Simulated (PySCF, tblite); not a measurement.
# C2H7B2F3Ge: geometry, infrared bands and NMR shifts

What infrared bands and NMR shifts should C2H7B2F3Ge (`CC[B](F)[GeH2][B](F)F`) show?

Programs: tblite 0.8.0 and PySCF 2.14.0, with density-fitted response routines of our own. Each step states its level of theory. These are calculated values for one molecule in the gas phase, unless marked as measured. Atoms are numbered from 0 throughout.

### 1 The molecule as given

15 atoms, charge 0, multiplicity 1; geometry from: force field or distance geometry start.

Bonds of the start (Å): C0–C1 1.51, C1–B2 1.61, B2–F3 1.43, B2–Ge4 2.01, Ge4–B5 2.01, B5–F6 1.45, B5–F7 1.45, C0–H8 1.11, C0–H9 1.10, C0–H10 1.12, C1–H11 1.12, C1–H12 1.10, Ge4–H13 1.55, Ge4–H14 1.56.

### 2 Geometry optimisation with GFN2-xTB

What the job is given:

```
{"job": {"kind": "relax", "xc": "GFN2-xTB", "basis": "xTB"}, "charge": 0, "multiplicity": 1}
C     -2.363400     0.488900    -0.332400
C     -1.049500     0.646900     0.393200
B     -0.280200    -0.760300     0.521000
F     -0.898300    -1.842600     1.231700
Ge     1.524900    -1.008200    -0.322100
B      2.815100     0.316900     0.469200
F      3.995500    -0.149000     1.164400
F      2.568200     1.739000     0.368400
H     -2.865600     1.478400    -0.397900
H     -2.209500     0.109300    -1.357800
H     -3.047400    -0.205800     0.213700
H     -1.231500     1.032400     1.426700
H     -0.408500     1.366900    -0.134100
H      2.032200    -2.449300    -0.066100
H      1.413800    -0.755500    -1.854400
```

Launch:

```sh
$ OMP_NUM_THREADS=1 python probes_run.py task.json out
```

The driver reads the jobs from task.json and runs them one after another.

The log of the run:

```text
step      E/eV     max force
  0    -721.90373    3.676
  1    -722.52154    2.322
  2    -722.68616    2.339
  3    -722.77036    0.956
  4    -722.81813    0.441
  5    -722.84662    0.293
  6    -722.85053    0.224
  7    -722.85642    0.202
  8    -722.86014    0.219
  9    -722.86515    0.232
 10    -722.86828    0.200
 11    -722.87105    0.146
 12    -722.87278    0.146
 13    -722.87393    0.101
 14    -722.87466    0.086
 15    -722.87517    0.060
 16    -722.87554    0.072
 17    -722.87590    0.065
 18    -722.87626    0.060
 19    -722.87658    0.054
 20    -722.87682    0.038
 21    -722.87703    0.045
 22    -722.87728    0.052
 23    -722.87757    0.048
 24    -722.87779    0.035
 25    -722.87792    0.034
 26    -722.87804    0.036
 27    -722.87821    0.052
 28    -722.87844    0.059
 29    -722.87867    0.050
 30    -722.87885    0.037
 31    -722.87901    0.036
 32    -722.87919    0.046
 33    -722.87939    0.046
 34    -722.87953    0.034
 35    -722.87964    0.027
 36    -722.87974    0.031
 37    -722.87988    0.037
 38    -722.88005    0.037
 39    -722.88026    0.044
 40    -722.88049    0.043
 41    -722.88077    0.043
 42    -722.88111    0.054
 43    -722.88148    0.056
 44    -722.88189    0.055
 45    -722.88236    0.065
 46    -722.88284    0.066
 47    -722.88328    0.050
 48    -722.88364    0.047
 49    -722.88390    0.036
 50    -722.88407    0.030
 51    -722.88418    0.024
 52    -722.88429    0.025
 53    -722.88441    0.024
 54    -722.88450    0.022
 55    -722.88455    0.016
 56    -722.88458    0.024
 57    -722.88463    0.017
 58    -722.88468    0.021
 59    -722.88474    0.019
 60    -722.88478    0.014
 61    -722.88484    0.018
 62    -722.88492    0.023
 63    -722.88501    0.027
 64    -722.88511    0.032
 65    -722.88525    0.035
 66    -722.88548    0.041
 67    -722.88579    0.043
 68    -722.88610    0.037
 69    -722.88630    0.027
 70    -722.88641    0.020
 71    -722.88647    0.018
 72    -722.88652    0.019
 73    -722.88659    0.026
 74    -722.88669    0.023
 75    -722.88688    0.027
 76    -722.88698    0.032
 77    -722.88722    0.047
 78    -722.88752    0.054
 79    -722.88792    0.059
 80    -722.88844    0.054
 81    -722.88917    0.064
 82    -722.88999    0.066
 83    -722.88137    0.551
 84    -722.89047    0.056
 85    -722.89071    0.045
 86    -722.89091    0.144
 87    -722.89146    0.037
 88    -722.89165    0.034
 89    -722.89195    0.088
 90    -722.89218    0.032
 91    -722.89231    0.018
 92    -722.89241    0.022
 93    -722.89250    0.017
 94    -722.89257    0.015
 95    -722.89262    0.018
 96    -722.89266    0.020
 97    -722.89271    0.018
 98    -722.89277    0.021
 99    -722.89286    0.025
100    -722.89295    0.027
101    -722.89305    0.043
102    -722.89314    0.031
103    -722.89326    0.028
104    -722.89337    0.018
105    -722.89342    0.019
106    -722.89349    0.023
107    -722.89358    0.029
108    -722.89370    0.027
109    -722.89379    0.021
110    -722.89386    0.019
111    -722.89390    0.021
112    -722.89396    0.021
113    -722.89401    0.017
114    -722.89405    0.015
115    -722.89408    0.013
116    -722.89410    0.013
117    -722.89413    0.019
118    -722.89419    0.028
119    -722.89428    0.030
120    -722.89443    0.048
121    -722.89466    0.058
122    -722.89493    0.055
123    -722.89525    0.076
124    -722.89563    0.087
125    -722.89610    0.077
126    -722.89668    0.061
127    -722.89677    0.163
128    -722.89748    0.063
129    -722.89761    0.108
130    -722.89791    0.080
131    -722.89820    0.043
132    -722.89839    0.026
133    -722.89856    0.030
134    -722.89871    0.030
135    -722.89881    0.051
136    -722.89896    0.051
137    -722.89909    0.052
138    -722.89927    0.032
139    -722.89945    0.037
140    -722.89970    0.044
141    -722.89988    0.065
142    -722.90021    0.063
143    -722.90061    0.087
144    -722.90132    0.096
145    -722.90148    0.104
146    -722.90198    0.060
147    -722.90214    0.092
148    -722.90240    0.069
149    -722.90269    0.043
150    -722.90297    0.077
151    -722.90355    0.082
152    -722.90393    0.071
153    -722.90469    0.093
154    -722.90535    0.084
155    -722.90487    0.275
156    -722.90591    0.098
157    -722.90629    0.053
158    -722.90652    0.049
159    -722.90666    0.086
160    -722.90693    0.041
161    -722.90716    0.055
162    -722.90742    0.044
163    -722.90758    0.030
164    -722.90768    0.021
165    -722.90779    0.030
166    -722.90790    0.038
167    -722.90801    0.028
168    -722.90811    0.020
169    -722.90819    0.021
170    -722.90828    0.027
171    -722.90840    0.038
172    -722.90855    0.038
173    -722.90876    0.041
174    -722.90900    0.030
175    -722.90926    0.037
176    -722.90949    0.043
177    -722.90977    0.045
178    -722.91006    0.041
179    -722.91048    0.043
180    -722.91082    0.114
181    -722.91147    0.067
182    -722.91203    0.052
183    -722.91246    0.057
184    -722.91302    0.083
185    -722.91368    0.115
186    -722.91393    0.171
187    -722.91486    0.110
188    -722.91535    0.122
189    -722.91622    0.130
190    -722.91693    0.109
191    -722.91770    0.087
192    -722.91874    0.104
193    -722.91904    0.204
194    -722.92099    0.087
195    -722.92198    0.244
196    -722.92380    0.148
197    -722.92630    0.142
198    -722.93023    0.164
199    -722.93383    0.149
200    -722.93662    0.170
201    -722.93769    0.241
202    -722.93938    0.205
203    -722.94111    0.204
204    -722.94203    0.120
205    -722.94264    0.111
206    -722.94330    0.100
207    -722.94392    0.051
208    -722.94458    0.073
209    -722.94541    0.094
210    -722.94603    0.068
211    -722.94655    0.045
212    -722.94640    0.120
213    -722.94704    0.034
214    -722.94724    0.038
215    -722.94771    0.053
216    -722.94825    0.066
217    -722.94860    0.049
218    -722.94908    0.062
219    -722.94952    0.044
220    -722.94941    0.112
221    -722.95012    0.030
222    -722.95040    0.028
223    -722.94788    0.270
224    -722.95083    0.042
225    -722.95104    0.030
226    -722.95148    0.092
227    -722.95181    0.074
228    -722.95229    0.052
229    -722.95206    0.145
230    -722.95336    0.040
231    -722.95395    0.032
232    -722.94435    0.451
233    -722.95423    0.029
234    -722.95444    0.026
235    -722.94849    0.382
236    -722.95476    0.022
237    -722.95503    0.022
238    -722.94796    0.387
239    -722.95533    0.020
240    -722.95557    0.020
241    -722.94688    0.394
242    -722.95584    0.019
243    -722.95606    0.022
244    -722.94613    0.397
245    -722.95630    0.022
246    -722.95648    0.022
247    -722.95361    0.252
248    -722.95680    0.021
249    -722.95699    0.021
250    -722.95679    0.119
251    -722.95729    0.026
252    -722.95740    0.031
253    -722.95756    0.058
254    -722.95768    0.040
255    -722.95791    0.019
256    -722.95800    0.025
257    -722.95804    0.018
258    -722.95805    0.018
259    -722.95808    0.020
260    -722.95813    0.028
261    -722.95820    0.033
262    -722.95827    0.027
263    -722.95832    0.023
264    -722.95838    0.023
265    -722.95843    0.019
266    -722.95848    0.013
267    -722.95856    0.014
268    -722.95861    0.018
269    -722.95867    0.023
270    -722.95875    0.026
271    -722.95883    0.024
272    -722.95890    0.018
273    -722.95895    0.015
274    -722.95898    0.019
275    -722.95902    0.020
276    -722.95904    0.022
277    -722.95907    0.013
278    -722.95911    0.017
279    -722.95914    0.018
280    -722.95919    0.020
281    -722.95925    0.022
282    -722.95930    0.021
283    -722.95934    0.027
284    -722.95937    0.014
285    -722.95941    0.016
286    -722.95943    0.010
287    -722.95944    0.009
```

Relaxation path: (not every step is listed)

```
step  energy from step 0 (eV)  largest force (eV/Å)
   0                   0.0000                3.6760
   1                  -0.6178                2.3216
   2                  -0.7824                2.3385
   3                  -0.8666                0.9564
   4                  -0.9144                0.4412
   5                  -0.9429                0.2934
   6                  -0.9468                0.2241
   7                  -0.9527                0.2020
   8                  -0.9564                0.2189
  35                  -0.9759                0.0266
  62                  -0.9812                0.0232
  89                  -0.9882                0.0880
 116                  -0.9904                0.0127
 143                  -0.9969                0.0873
 170                  -1.0045                0.0271
 197                  -1.0226                0.1423
 224                  -1.0471                0.0422
 251                  -1.0536                0.0263
 278                  -1.0554                0.0169
 282                  -1.0556                0.0210
 283                  -1.0556                0.0267
 284                  -1.0556                0.0142
 285                  -1.0557                0.0155
 286                  -1.0557                0.0100
 287                  -1.0557                0.0088
```

Close pairs (by a distance rule), those that changed most:

```
   bond  before (Å)  after (Å)  change (Å)
  B5–F6       1.447      1.316      -0.131
  B5–F7       1.447      1.318      -0.129
  B2–F3       1.435      1.323      -0.112
Ge4–H14       1.557      1.498      -0.059
Ge4–H13       1.549      1.500      -0.049
 B2–Ge4       2.008      2.045      +0.038
  C1–B2       1.609      1.573      -0.036
 C0–H10       1.117      1.088      -0.029
```

The final coordinates are the input of the step that follows.

### 3 Harmonic vibrations with GFN2-xTB

What the job is given:

```
{"job": {"kind": "ir", "xc": "GFN2-xTB", "basis": "xTB"}, "charge": 0, "multiplicity": 1}
C     -2.089777     0.250513    -0.743684
C     -1.631180     0.581790     0.675129
B     -0.115225     0.301432     0.988505
F      0.341300     0.693982     2.166611
Ge     1.250156    -0.651482    -0.199634
B      3.185465    -0.366041     0.301325
F      3.836647    -1.112883     1.167469
F      3.909241     0.630202    -0.168493
H     -3.154292     0.436954    -0.863346
H     -1.551331     0.858051    -1.467394
H     -1.893041    -0.795932    -0.968002
H     -2.231677     0.003926     1.386477
H     -1.865111     1.627179     0.899705
H      0.958903    -2.123051    -0.203605
H      1.045507    -0.326651    -1.647666
```

The log of the run:

```text
mode    cm-1     km/mol
  1       4.4      0.28
  2      24.6      0.05
  3      45.7      1.37
  4      49.6      0.71
  5     125.3      0.51
  6     161.7      5.45
  7     197.5      2.24
  8     245.3     10.00
  9     270.9     23.14
 10     286.5     17.11
 11     355.8      5.92
 12     401.4      6.39
 13     414.5     13.33
 14     458.5      8.49
 15     544.4     20.26
 16     625.1     15.04
 17     679.5    129.84
 18     720.9     44.18
 19     895.6    176.21
 20     934.8     81.91
 21     956.1      9.30
 22    1059.7     50.59
 23    1093.4     14.36
 24    1179.2    245.94
 25    1208.8    263.54
 26    1216.5      2.95
 27    1242.2    313.92
 28    1309.3     68.84
 29    1412.9      2.00
 30    1444.7     23.10
 31    1495.4      7.29
 32    1499.5      7.75
 33    2011.1    303.58
 34    2053.0    483.12
 35    2930.2     15.90
 36    2960.0     17.09
 37    3026.3     37.36
 38    3033.2     38.94
 39    3038.1     24.61
```

Which atoms move in the most intense modes:

```
cm⁻¹  km/mol                      atoms
 680   129.8         H14 70 %, H13 17 %
 896   176.2         H14 48 %, H13 47 %
 935    81.9  B2 37 %, H8 22 %, C0 11 %
1179   245.9  B5 58 %, F7 18 %, F6 14 %
1209   263.5           B2 51 %, F3 23 %
1242   313.9  B5 71 %, F6 17 %, F7 12 %
2011   303.6         H13 69 %, H14 30 %
2053   483.1         H14 69 %, H13 30 %
```

### 4 Nuclear shieldings: PBE0/pcSseg-1

Settings changed since step 3:

```diff
@@ -1,2 +1,2 @@
-{"job": {"kind": "ir", "xc": "GFN2-xTB", "basis": "xTB"}, "charge": 0, "multiplicity": 1}
+{"job": {"kind": "nmr", "xc": "PBE0", "basis": "pcSseg-1"}, "charge": 0, "multiplicity": 1}
 C     -2.089777     0.250513    -0.743684
```

Level: GIAO PBE0/pcSseg-1 NMR shielding, non-relativistic, gas phase.

The log of the run:

```text
coarse grid: 61344 points
cycle   1  E = -2505.7203773005  dE =  1.041e-01  |g| = 1.121e+00  |ddm| = 3.540e+00
cycle   2  E = -2505.5988874006  dE =  1.215e-01  |g| = 1.410e+00  |ddm| = 1.312e+00
cycle   3  E = -2505.8525236829  dE = -2.536e-01  |g| = 1.596e-01  |ddm| = 8.781e-01
cycle   4  E = -2505.8558009698  dE = -3.277e-03  |g| = 5.803e-02  |ddm| = 1.209e-01
cycle   5  E = -2505.8562456960  dE = -4.447e-04  |g| = 9.628e-03  |ddm| = 4.438e-02
cycle   6  E = -2505.8562611520  dE = -1.546e-05  |g| = 3.806e-03  |ddm| = 8.990e-03
cycle   7  E = -2505.8562631408  dE = -1.989e-06  |g| = 5.126e-04  |ddm| = 2.623e-03
final grid: 130288 points
cycle   8  E = -2505.8563034411  dE = -3.729e-08  |g| = 6.429e-04  |ddm| = 1.594e-03
cycle   9  E = -2505.8563034150  dE =  2.616e-08  |g| = 8.385e-04  |ddm| = 1.135e-03
cycle  10  E = -2505.8563035081  dE = -9.317e-08  |g| = 4.643e-05  |ddm| = 5.478e-04
cycle  11  E = -2505.8563035086  dE = -4.952e-10  |g| = 2.093e-05  |ddm| = 6.310e-05
converged SCF energy = -2505.8563035086

GIAO shielding tensors (ppm)
atom      isotropic    diamagn.    paramagn.     s11        s22        s33       span
  0 C      175.815     248.184     -72.368    168.513    176.206    182.728     14.215
  1 C      162.278     255.659     -93.381    144.085    164.759    177.988     33.903
  2 B       23.082     187.567    -164.486    -65.495     61.605     73.135    138.630
  3 F      109.024     467.607    -358.583   -125.458     -5.798    458.327    583.785
  4 Ge    1767.237    2762.703    -995.466   1711.779   1775.279   1814.653    102.874
  5 B       67.349     192.833    -125.484     32.518     80.839     88.691     56.173
  6 F      183.393     466.061    -282.668    -40.092    259.027    331.245    371.338
  7 F      183.764     467.383    -283.619    -38.473    258.678    331.085    369.558
  8 H       30.455      28.402       2.052     25.417     28.072     37.875     12.458
  9 H       30.499      31.408      -0.909     26.577     29.336     35.585      9.008
 10 H       30.544      31.504      -0.960     26.335     30.213     35.084      8.749
 11 H       30.683      30.447       0.236     26.085     29.713     36.250     10.165
 12 H       30.505      30.632      -0.127     25.732     29.788     35.995     10.263
 13 H       28.793      31.303      -2.510     21.832     24.194     40.353     18.520
 14 H       28.637      32.057      -3.421     21.426     24.800     39.684     18.258
```

Run time: 51 s. Hardware: 1 thread of Arm Neoverse N1, shared host; peak memory 1 GiB.

Shifts follow as δ = σ(reference) − σ, with reference shieldings (ppm) from runs at the same level and on the same kind of geometry: ¹H TMS 31.72, ¹³C TMS 186.9, ¹⁹F CFCl3 170.9, ¹¹B BF3·OEt2 100.1, ⁷³Ge GeMe4 1331. The references are single molecules in the gas phase, so shifts against H2O, NH3, PH3, H3PO4 or CFCl3 are not on the usual liquid scales and can be off by tens of ppm. Atoms listed in one row are averaged.

```
      atoms                            environment  σ (ppm)  δ (ppm)
         C1                    sp3 CH2 bonded to B    162.3     24.6
         C0                          methyl carbon    175.8     11.1
   H13, H14  hydrogen on a germanium bonded to 2 B    28.71     3.00
H8, H9, H10            hydrogen on a methyl carbon    30.50     1.22
   H11, H12     hydrogen on an sp3 CH2 bonded to B    30.59     1.12
         B2               boron bonded to C, F, Ge     23.1     77.0
         B5                boron bonded to 2 F, Ge     67.3     32.7
         F3                   fluorine bonded to B    109.0     61.9
     F6, F7                   fluorine bonded to B    183.6    -12.6
        Ge4           germanium bonded to 2 B, 2 H     1767     -436
```

Charges from the same density, by scheme (e):

```
 atoms  Mulliken    IAO  Hirshfeld  ESP fit
    C0     -0.27  -0.41      -0.12    -0.22
    C1     -0.52  -0.43      -0.15    -0.07
    B2      0.59   0.36       0.20     0.50
    F3     -0.27  -0.29      -0.13    -0.29
   Ge4     -0.39   0.22       0.16    -0.25
    B5      0.69   0.53       0.23     0.71
F6, F7     -0.28  -0.30      -0.14    -0.30
```

Mayer bond orders: C0–C1 1.06, C1–B2 0.99, B2–F3 1.15, B2–Ge4 0.90, Ge4–B5 0.93, B5–F6 1.12, B5–F7 1.11.

### 5 Outcome

```
                                                                 quantity                  value
                                strongest single infrared mode (GFN2-xTB)  2053 cm⁻¹, 483 km/mol
                                             zero-point energy (GFN2-xTB)          59.5 kcal/mol
                                   ¹³C shifts against TMS (PBE0/pcSseg-1)         24.6, 11.1 ppm
   ¹H shifts against TMS (PBE0/pcSseg-1, means over atoms taken as alike)   3.00, 1.22, 1.12 ppm
                              ¹¹B shifts against BF3·OEt2 (PBE0/pcSseg-1)         77.0, 32.7 ppm
¹⁹F shifts against CFCl3 (PBE0/pcSseg-1, means over atoms taken as alike)        61.9, -12.6 ppm
                                ⁷³Ge shifts against GeMe4 (PBE0/pcSseg-1)               -436 ppm
```

**Reading.** Relaxing lowered the energy by 1.056 eV in 287 steps; the close pair that moved most is B5–F6, from 1.447 to 1.316 Å. No mode is imaginary among the 39: a minimum at this level. The strongest single mode, at 2053 cm⁻¹, moves mainly H14. Unscaled tight-binding wavenumbers are off by several per cent, some by more. Its intensities can rank the bands wrongly. At PBE0/pcSseg-1: The widest tensor belongs to F3: span 584 ppm, with a paramagnetic part of -359 ppm. Spin-orbit coupling is left out, which matters for shieldings and couplings at and beside the heavy atoms.
